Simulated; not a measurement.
# In2O3: properties of a relaxed candidate, part 2 of 2

This session takes a relaxed cell of In2O3 and sets out to see whether it has a gap, which orbitals make up the states near it and how charge is shared and get the carriers' masses.

DFT PBE, scalar-relativistic, plane waves, PAW. Earlier steps stand in the parts before.

## Step 4: Levels beside the edges

input.yaml

```yaml
crystal:
  lattice:
    - [1.7744395034, 1.024473125, 6.3920355283]
    - [-1.7744395034, 1.024473125, 6.3920355283]
    - [0.0, -2.0489462499, 6.3920355283]
  atoms:
    - { symbol: In, position: [0.3684047669, 0.3684047669, 0.3684047669] }
    - { symbol: In, position: [0.8705750483, 0.8705750483, 0.8705750483] }
    - { symbol: O, position: [0.0266363239, 0.0266363239, 0.0266363239] }
    - { symbol: O, position: [0.2522413406, 0.2522413406, 0.2522413406] }
    - { symbol: O, position: [0.4814108104, 0.4814108104, 0.4814108104] }
basis:
  ecutwfc: 420
kpoints:
  mp_grid: { grid: [12, 12, 12] }
hamiltonian:
  xc: pbe
scf:
  occupations: { method: gaussian, width: 0.02 }
output:
  forces: false
  stress: false
  eigenvalues: true
  eigenstates:
    kpoints:
      - [-0.005208, 0.375, -0.380208]
      - [0.000440216, 0.369351784, -0.380208]
      - [-0.010856216, 0.380648216, -0.380208]
      - [-0.001947001, 0.378260999, -0.386729998]
      - [-0.008468999, 0.371739001, -0.373686002]
      - [0.015138481, 0.395346481, -0.359861519]
      - [-0.025554481, 0.354653519, -0.400554481]
      - [0.001091767, 0.373311983, -0.384819749]
      - [-0.011507767, 0.376688017, -0.375596251]
      - [0.013173027, 0.385393243, -0.365820865]
      - [-0.023589027, 0.364606757, -0.394595135]
      - [0.011485009, 0.391693009, -0.370432615]
      - [-0.021901009, 0.358306991, -0.389983385]
      - [0.011682784, 0.385368786, -0.372226431]
      - [-0.022098784, 0.364631214, -0.388189569]
      - [0.0, 0.0, 0.0]
      - [0.005648216, -0.005648216, 0.0]
      - [-0.005648216, 0.005648216, 0.0]
      - [0.003260999, 0.003260999, -0.006521998]
      - [-0.003260999, -0.003260999, 0.006521998]
      - [0.020346481, 0.020346481, 0.020346481]
      - [-0.020346481, -0.020346481, -0.020346481]
      - [0.006299767, -0.001688017, -0.004611749]
      - [-0.006299767, 0.001688017, 0.004611749]
      - [0.018381027, 0.010393243, 0.014387135]
      - [-0.018381027, -0.010393243, -0.014387135]
      - [0.016693009, 0.016693009, 0.009775385]
      - [-0.016693009, -0.016693009, -0.009775385]
      - [0.016890784, 0.010368786, 0.007981569]
      - [-0.016890784, -0.010368786, -0.007981569]
    e_range: [-1.974661, 1.974661]
checkpoint:
  read: start.run
  write: ck
  compress: false
  write_wavefunctions: false
  write_every: 100000
```

Command:

```bash
dft run input.yaml --threads 1 --pin off --max-ram 2560MiB --backend cpu --events-out ev --progress --plain --runs-dir out
```

Standard output:

```text
Warning: checkpoint.read: basis.xc_grid differs: saved 2, current 1 (points along each axis for each point of the dense box; where the key is left out runs that use forces, runs that use the stress, dielectric runs by a finite field, finite-displacement phonons, runs of phonons.displacement_patterns under a GGA or a meta-GGA, phonons by method: dfpt, dielectric runs by the response, runs on support functions, runs on PAW files under a meta-GGA or a hybrid on one, runs at kind: all_electron or under a hybrid on a GGA, runs under a text's formulas of a gradient, and runs on PAW files that evaluate rPW86 or Becke's exchange or LYP's correlation can take a finer level, which can go by the root key accuracy; a number is taken as typed: the saved number, typed, holds this deck to the state's level, where the deck is accepted there); the SCF iterates at this deck's level from the saved density; a trajectory continued from that state goes on on another energy surface; basis.xc_grid: 2, typed and accepted, keeps it on the saved one
Warning: checkpoint.read: basis.fft_grid_basis: the saved state records [[1, -1, 0], [0, 1, 0], [0, -1, 1]]; without it this run's FFT boxes would lie on [[1, 0, -1], [0, 1, -1], [0, 0, 1]]; this run lays them on the saved basis, on which the saved density and orbitals are stored
Warning: RAYON_NUM_THREADS=1 ignored (pool sized by the plan → 1); use --threads N
Engine: dft, x86_64-unknown-linux-gnu
Pseudopotentials: kind: paw
Pseudopotential: In, paw, valence charge 13, recommended cutoff 420 eV (normal), In.paw
Pseudopotential: O, paw, valence charge 6, recommended cutoff 420 eV (normal), O.paw
Functional definition: PBE
  parameter kappa = 0.804
  parameter beta = 0.06672455060314922
  exchange = pbe_x(kappa = kappa, mu = beta*pi^2/3)
  correlation = pbe_c(beta = beta)
Crystal: 5 atoms, lattice volume = 69.719 Å³
Basis set: ecut = 420 eV, 1335 PW (Γ), FFT grids on a1−a2, a2, −a2+a3
Bands: 27, of which v1, the nominal top of the filled ones, is band 22 counted from 1 (21 counted from 0)
Symmetry: 6 space group operations
Space group: R3m (ITA 160), of the structure as read, at distance tolerance 4.1e-5 Å
k-points: 189 of 1728 (time reversal used)
Non-local potential: In, projectors of the file, l = 0: 2, l = 1: 2, l = 2: 2, l = 3: 2
Non-local potential: O, projectors of the file, l = 0: 2, l = 1: 2, l = 2: 1
PAW form: soft (Blöchl's): semilocal exchange-correlation on the pseudo side does not see the compensation charge
PAW one-centre angular grid: In, 590 points (default); XC on 64 Gauss nodes
PAW one-centre angular grid: O, 110 points (default); XC on 64 Gauss nodes
Initial density: read from a saved state, or passed on in memory by an earlier SCF of this step, an earlier step, the calling program or the single point that the run made first
Initial wavefunctions: pseudopotential atomic-orbital guess
Functional: x = pbe(κ = 0.804, μ = 0.2195149727645171), c = pbe(β = 0.06672455060314922)
iter 1 solved again at ethr=3.76e-8 eV; its pass at ethr=3.10e-3 eV (dr2=1.65e-5 eV) is discarded
SCF iter   1: F=—  HF=-12897.909332 eV  |F-HF|=—  |Δ(HF+E_count)|=         —  Δρ=7.51e-6  dr2=2.61e-8  ethr=3.76e-8  ⟨swp⟩=3.1  Hψ=36668  notcnv=0
preconditioner: auto → Resta (q_TF=auto, 2.527 Å⁻¹)  ε∞=4.6  [insulator: Δε(μ)=0.477 eV  Ē_g=15.596 eV  σ=0.020 eV  W_gap=1.00  n_scr=22 (ndim 8)  ℏωp=29.5 eV  f_vac=0.041  D(μ)=0.00/eV (n_scr^D=0)  ε∞_Penn≈4.6]
SCF iter   2: F=-12897.909332 eV  HF=-12897.909332 eV  |F-HF|=9.50e-9  |Δ(HF+E_count)|=   5.21e-9  Δρ=4.38e-6  dr2=1.10e-8  ethr=5.94e-11  ⟨swp⟩=4.9  Hψ=16269  notcnv=0
SCF 1 converged in 2 iterations: F = -12897.909332 eV  dr2 = 1.10e-8
NSCF: frozen V_eff on 30 k-points
SCF converged after 2 iterations
Free energy (F): -12897.909332 eV
Harris-Foulkes:  -12897.909332 eV  (|F-HF|=9.50e-9)
Internal energy: -12897.909332 eV  (E = F + TS)
E sigma→0 (E₀):  -12897.909332 eV
Fermi energy:    8.081470 eV
--- Per-component energies (eV) ---
  E_band       = -37.430484
  E_kinetic    = 1012.467462
  E_local      = -3127.978558  (includes V_loc(G=0)·N_el)
  E_nonlocal   = 886.307327
  E_hartree    = 1199.264570
  E_xc         = -647.711895
  E_vxc        = -476.272708  (∫ρ·V_xc dr)
  E_paw        = -8795.078640  (= ΣΔE_a)
  E_vpaw       = -730.491177  (= ΣTr[D̂ρ^β])
  E_aug_tail   = 0.007302  (compensation charges beyond the density's cutoff)
  E_ewald      = -3425.186901
  E_smearing   = -0.000000  (= −TS)
  E_closure    = 0.000000  (closes the sum)
  Σ components = -12897.909332   (vs F -12897.909332, Δ=0.00e0)
--- Band table (eV; the first three rows and the last of 189) ---
  k-point 0: bands = ["-9.8533", "-9.1184", "-7.9984", "-4.9421", "-4.9421", "-4.6136", "-4.5775", "-4.5775", "-4.3587", "-4.3587", "-4.2925", "-4.2925", "-3.6834", "4.2627", "4.9706", "6.3111", "6.3111", "7.0394", "7.0394", "7.3016", "7.3016", "7.5383", "8.3190", "12.3536", "13.7740", "18.3869", "18.3869"]
  k-point 1: bands = ["-9.8290", "-9.0892", "-8.0348", "-4.9236", "-4.9170", "-4.6049", "-4.5654", "-4.5235", "-4.3635", "-4.3563", "-4.2956", "-4.2925", "-3.6809", "4.1504", "4.9623", "6.2152", "6.2755", "6.5102", "6.9009", "7.2234", "7.3750", "7.5319", "8.9217", "12.4365", "13.9297", "17.9768", "18.5224"]
  k-point 2: bands = ["-9.7646", "-9.0069", "-8.1297", "-4.8625", "-4.8474", "-4.5679", "-4.5357", "-4.4398", "-4.3763", "-4.3465", "-4.3031", "-4.2444", "-3.6772", "3.8122", "4.9391", "5.6101", "5.9678", "6.3056", "6.6194", "7.0646", "7.4748", "7.5139", "9.9043", "12.6431", "14.3295", "17.1812", "17.8675"]
  k-point 188: bands = ["-9.8161", "-9.0215", "-8.2365", "-4.9405", "-4.9405", "-4.5579", "-4.5579", "-4.4973", "-4.3565", "-4.3565", "-4.3181", "-4.3181", "-3.6316", "4.0697", "5.6191", "6.0310", "6.3845", "6.3845", "6.9422", "6.9422", "7.3230", "7.3230", "10.6408", "10.8016", "13.6984", "18.2982", "18.4150"]
```

Wall time 13 s (1 thread of Intel Xeon 6975P-C (Granite Rapids), shared host); peak memory 0.52 GiB.

The search puts the valence top at k = (-0.005, 0.375, -0.380) and the conduction bottom at (0.000, 0.000, 0.000), 0.47 eV apart.

Curvature masses (electron masses; step 0.02 1/Å; n/a where the band is flat or the point is no extremum):

```tsv
carrier	band	x	y	z	[110]	[101]	[011]	[111]
hole	22	2.86	2.35	1.62	3.15	5.92	3.00	11.10
electron	23	0.13	0.13	0.10	0.13	0.12	0.12	0.12
```

Spin-orbit coupling is left out. With atoms this heavy it splits and remixes the bands at the edges, so these masses, of holes above all, would change.

## Step 5: What came out

The summary covers parts 1 to 2.

| quantity | value |
| --- | --- |
| gap | 0.47 eV, indirect on the path |
| Bader charges | In +1.81 to +1.82, O -1.23 to -1.20 e |
| gap over the zone | 0.47 eV, indirect |
| valence top, conduction bottom (fractional k) | (-0.005, 0.375, -0.380), (0.000, 0.000, 0.000) |
| hole masses | 1.62 to 11.10 m0 along the directions sampled |
| electron masses | 0.10 to 0.13 m0 along the directions sampled |

It has a gap of 0.47 eV, with the valence top between S2 and F and the conduction bottom at Γ on the path. Of the projected weight, the top eV of the valence band is O 2p (95 %), and the lowest eV of the conduction band In 5s (47 %) and O 2p (24 %). By Bader's charges (1.8 e at most) the bonding is polar. Electron masses come out at 0.10 to 0.13 and hole masses at 1.62 to 11.10 m0. These cover the sampled directions only.
